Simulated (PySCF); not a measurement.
# What single edits do to a PySCF run on LiSc⁺, part 2 of 2

PySCF 2.14.0; each run moves one setting of the base script, with the edits that it forces. Earlier steps stand in the parts before.

### Step 4. DIIS space 12

Run 2 changes DIIS space: default → 12.

input.py reads:

```python
from pyscf import gto, dft
from pyscf.geomopt.geometric_solver import optimize

mol = gto.M(
    atom='Li 0 0 0; Sc 0 0 2.435',
    basis='def2-svpd',
    charge=1,
    spin=1,
    symmetry=True,
    verbose=3,
)
mf = dft.ROKS(mol, xc='wb97')
mf = mf.density_fit(auxbasis='def2-universal-jkfit')
mf.diis_space = 12
mf.kernel()
g = mf.nuc_grad_method()
g.grid_response = True
mol_eq = optimize(g.as_scanner(), maxsteps=30)
print('optimised geometry (angstrom)')
print(mol_eq.tostring('raw'))
print('orbital energies (hartree):', mf.mo_energy[..., max(0, mol.nelec[1]-3):mol.nelec[0]+3].round(4))
```

Command:

```bash
OMP_NUM_THREADS=1 python input.py
```

What it wrote:

```text
converged SCF energy = -767.808708121222
input.py

Current date and time:

#|     Arguments passed to driver run_optimizer():      |#
logIni                    <dir>
maxiter                   30
----------------------------------------------------------
Custom engine selected.
Bonds will be generated from interatomic distances less than 1.20 times sum of covalent radii
6 internal coordinates being used (instead of 6 Cartesians)
Internal coordinate system (atoms numbered from 1):
Distance 1-2
Translation-X 1-2
Translation-Y 1-2
Translation-Z 1-2
Rotation-A 1-2
Rotation-B 1-2
Rotation-C 1-2
> ===== Optimization Info: ====
> Job type: Energy minimization
> Maximum number of optimization cycles: 30
> Initial / maximum trust radius (Angstrom): 0.100 / 0.300
> Convergence Criteria:
> Will converge when all 5 criteria are reached:
>  |Delta-E| < 1.00e-06
>  RMS-Grad  < 3.00e-04
>  Max-Grad  < 4.50e-04
>  RMS-Disp  < 1.20e-03
>  Max-Disp  < 1.80e-03
> === End Optimization Info ===

Geometry optimization cycle 1
Cartesian coordinates (Angstrom)
 Atom        New coordinates             dX        dY        dZ
  Li   0.000000   0.000000   0.000000    0.000000  0.000000  0.000000
  Sc   0.000000   0.000000   2.435000    0.000000  0.000000  0.000000

WARN: Mole.unit (angstrom) is changed to Bohr

converged SCF energy = -767.80870812123
--------------- DFSymAdaptedROKS_Scanner gradients ---------------
         x                y                z
0 Li     0.0000000000     0.0000000000     0.0472235400
1 Sc     0.0000000000     0.0000000000    -0.0472235337
----------------------------------------------
cycle 1: E = -767.808708121  dE = -767.809  norm(grad) = 0.0667842
Step    0 : Gradient = 4.722e-02/4.722e-02 (rms/max) Energy = -767.8087081212
Hessian Eigenvalues: 5.00000e-02 5.00000e-02 5.00000e-02 ... 5.00000e-02 5.00000e-02 5.93766e-02

Geometry optimization cycle 2
Cartesian coordinates (Angstrom)
 Atom        New coordinates             dX        dY        dZ
  Li   0.000000   0.000000  -0.100000    0.000000  0.000000 -0.100000
  Sc   0.000000   0.000000   2.535000    0.000000  0.000000  0.100000
converged SCF energy = -767.822229428922
--------------- DFSymAdaptedROKS_Scanner gradients ---------------
         x                y                z
0 Li     0.0000000000     0.0000000000     0.0257867950
1 Sc     0.0000000000     0.0000000000    -0.0257867959
----------------------------------------------
cycle 2: E = -767.822229429  dE = -0.0135213  norm(grad) = 0.036468
Step    1 : Displace = 1.000e-01/1.000e-01 (rms/max) Trust = 1.000e-01 (=) Grad = 2.579e-02/2.579e-02 (rms/max) E (change) = -767.8222294289 (-1.352e-02) Quality = 0.994
Hessian Eigenvalues: 5.00000e-02 5.00000e-02 5.00000e-02 ... 5.00000e-02 5.00000e-02 5.67192e-02

Geometry optimization cycle 3
Cartesian coordinates (Angstrom)
 Atom        New coordinates             dX        dY        dZ
  Li   0.000000   0.000000  -0.220292    0.000000  0.000000 -0.120292
  Sc   0.000000   0.000000   2.655293    0.000000  0.000000  0.120293
converged SCF energy = -767.829956371755
--------------- DFSymAdaptedROKS_Scanner gradients ---------------
         x                y                z
0 Li     0.0000000000     0.0000000000     0.0096402454
1 Sc     0.0000000000     0.0000000000    -0.0096402448
----------------------------------------------
cycle 3: E = -767.829956372  dE = -0.00772694  norm(grad) = 0.0136334
Step    2 : Displace = 1.203e-01/1.203e-01 (rms/max) Trust = 1.414e-01 (+) Grad = 9.640e-03/9.640e-03 (rms/max) E (change) = -767.8299563718 (-7.727e-03) Quality = 1.318
Hessian Eigenvalues: 3.55150e-02 5.00000e-02 5.00000e-02 ... 5.00000e-02 5.00000e-02 5.00000e-02

Geometry optimization cycle 4
Cartesian coordinates (Angstrom)
 Atom        New coordinates             dX        dY        dZ
  Li   0.000000   0.000000  -0.292113    0.000000  0.000000 -0.071820
  Sc   0.000000   0.000000   2.727113    0.000000  0.000000  0.071820
converged SCF energy = -767.831686721013
--------------- DFSymAdaptedROKS_Scanner gradients ---------------
         x                y                z
0 Li     0.0000000000     0.0000000000     0.0034505185
1 Sc     0.0000000000     0.0000000000    -0.0034505210
----------------------------------------------
cycle 4: E = -767.831686721  dE = -0.00173035  norm(grad) = 0.00487977
Step    3 : Displace = 7.182e-02/7.182e-02 (rms/max) Trust = 2.000e-01 (+) Grad = 3.451e-03/3.451e-03 (rms/max) E (change) = -767.8316867210 (-1.730e-03) Quality = 1.323
Hessian Eigenvalues: 2.28032e-02 5.00000e-02 5.00000e-02 ... 5.00000e-02 5.00000e-02 5.00000e-02

Geometry optimization cycle 5
Cartesian coordinates (Angstrom)
 Atom        New coordinates             dX        dY        dZ
  Li   0.000000   0.000000  -0.332150    0.000000  0.000000 -0.040037
  Sc   0.000000   0.000000   2.767150    0.000000  0.000000  0.040037
converged SCF energy = -767.832002248505
--------------- DFSymAdaptedROKS_Scanner gradients ---------------
         x                y                z
0 Li     0.0000000000     0.0000000000     0.0007957632
1 Sc     0.0000000000     0.0000000000    -0.0007957712
----------------------------------------------
cycle 5: E = -767.832002249  dE = -0.000315527  norm(grad) = 0.00112538
Step    4 : Displace = 4.004e-02/4.004e-02 (rms/max) Trust = 2.828e-01 (+) Grad = 7.958e-04/7.958e-04 (rms/max) E (change) = -767.8320022485 (-3.155e-04) Quality = 1.209
Hessian Eigenvalues: 1.75443e-02 5.00000e-02 5.00000e-02 ... 5.00000e-02 5.00000e-02 5.00000e-02

Geometry optimization cycle 6
Cartesian coordinates (Angstrom)
 Atom        New coordinates             dX        dY        dZ
  Li   0.000000   0.000000  -0.344151    0.000000  0.000000 -0.012001
  Sc   0.000000   0.000000   2.779151    0.000000  0.000000  0.012001
converged SCF energy = -767.832022235004
--------------- DFSymAdaptedROKS_Scanner gradients ---------------
         x                y                z
0 Li     0.0000000000     0.0000000000     0.0000931331
1 Sc     0.0000000000     0.0000000000    -0.0000931338
----------------------------------------------
cycle 6: E = -767.832022235  dE = -1.99865e-05  norm(grad) = 0.000131711
Step    5 : Displace = 1.200e-02/1.200e-02 (rms/max) Trust = 3.000e-01 (+) Grad = 9.313e-05/9.313e-05 (rms/max) E (change) = -767.8320222350 (-1.999e-05) Quality = 1.107
Hessian Eigenvalues: 1.54910e-02 5.00000e-02 5.00000e-02 ... 5.00000e-02 5.00000e-02 5.00000e-02

Geometry optimization cycle 7
Cartesian coordinates (Angstrom)
 Atom        New coordinates             dX        dY        dZ
  Li   0.000000   0.000000  -0.345741    0.000000  0.000000 -0.001591
  Sc   0.000000   0.000000   2.780742    0.000000  0.000000  0.001591
converged SCF energy = -767.832022525006
--------------- DFSymAdaptedROKS_Scanner gradients ---------------
         x                y                z
0 Li     0.0000000000     0.0000000000     0.0000033828
1 Sc     0.0000000000     0.0000000000    -0.0000033812
----------------------------------------------
cycle 7: E = -767.832022525  dE = -2.90001e-07  norm(grad) = 4.78292e-06
Step    6 : Displace = 1.591e-03/1.591e-03 (rms/max) Trust = 3.000e-01 (=) Grad = 3.382e-06/3.383e-06 (rms/max) E (change) = -767.8320225250 (-2.900e-07) Quality = 1.036
Hessian Eigenvalues: 1.49284e-02 5.00000e-02 5.00000e-02 ... 5.00000e-02 5.00000e-02 5.00000e-02

Geometry optimization cycle 8
Cartesian coordinates (Angstrom)
 Atom        New coordinates             dX        dY        dZ
  Li   0.000000   0.000000  -0.345801    0.000000  0.000000 -0.000060
  Sc   0.000000   0.000000   2.780802    0.000000  0.000000  0.000060
converged SCF energy = -767.832022525409
--------------- DFSymAdaptedROKS_Scanner gradients ---------------
         x                y                z
0 Li     0.0000000000     0.0000000000     0.0000000584
1 Sc     0.0000000000     0.0000000000    -0.0000000598
----------------------------------------------
cycle 8: E = -767.832022525  dE = -4.03134e-10  norm(grad) = 8.35895e-08
Step    7 : Displace = 5.994e-05/5.994e-05 (rms/max) Trust = 3.000e-01 (=) Grad = 5.911e-08/5.982e-08 (rms/max) E (change) = -767.8320225254 (-4.031e-10) Quality = 1.052
Hessian Eigenvalues: 1.49284e-02 5.00000e-02 5.00000e-02 ... 5.00000e-02 5.00000e-02 5.00000e-02
Converged! =D

    #| If this code has benefited your research, please support us by citing: |#
    #| Wang, L.-P.; Song, C.C. (2016) "Geometry optimization made simple with |#
    #| translation and rotation coordinates", J. Chem, Phys. 144, 214108.     |#
    #|                                     |#
optimised geometry (angstrom)
Li          0.00000000        0.00000000       -0.34580121
Sc          0.00000000        0.00000000        2.78080168
orbital energies (hartree): [-1.6383 -1.6133 -0.4395 -0.3049 -0.1601 -0.1601 -0.1526]
```

It took 34 s on 1 thread of Arm Neoverse N1, shared host.

Result: at the starting geometry E(SCF) = -767.808708 Eh (no change), optimised bond 3.127 Å in 8 steps; the optimisation lowers the energy by 0.634 eV.

Along the way:

| step | energy from step 1 (hartree) |
| --- | --- |
| 1 | 0.000000 |
| 2 | -0.013521 |
| 3 | -0.021248 |
| 4 | -0.022979 |
| 5 | -0.023294 |
| 6 | -0.023314 |
| 7 | -0.023314 |
| 8 | -0.023314 |

The bond:

| bond | before (Å) | after (Å) | change (Å) |
| --- | --- | --- | --- |
| Li1–Sc2 | 2.435 | 3.127 | +0.692 |

### Step 5. Side by side

What follows sums up all 2 parts.

| run | E(SCF) (hartree) | from base (eV) | after the SCF |
| --- | --- | --- | --- |
| base | -767.808708 | 0 | bond 3.127 Å, -0.634 eV |
| bond 1.948 Å | -767.725751 | +2.2574 | bond 3.127 Å, -2.892 eV |
| DIIS space 12 | -767.808708 | 0.0000 | bond 3.127 Å, -0.634 eV |

SCF columns refer to the geometry typed in the script.

In words: No change of the SCF energy comes from DIIS space 12.
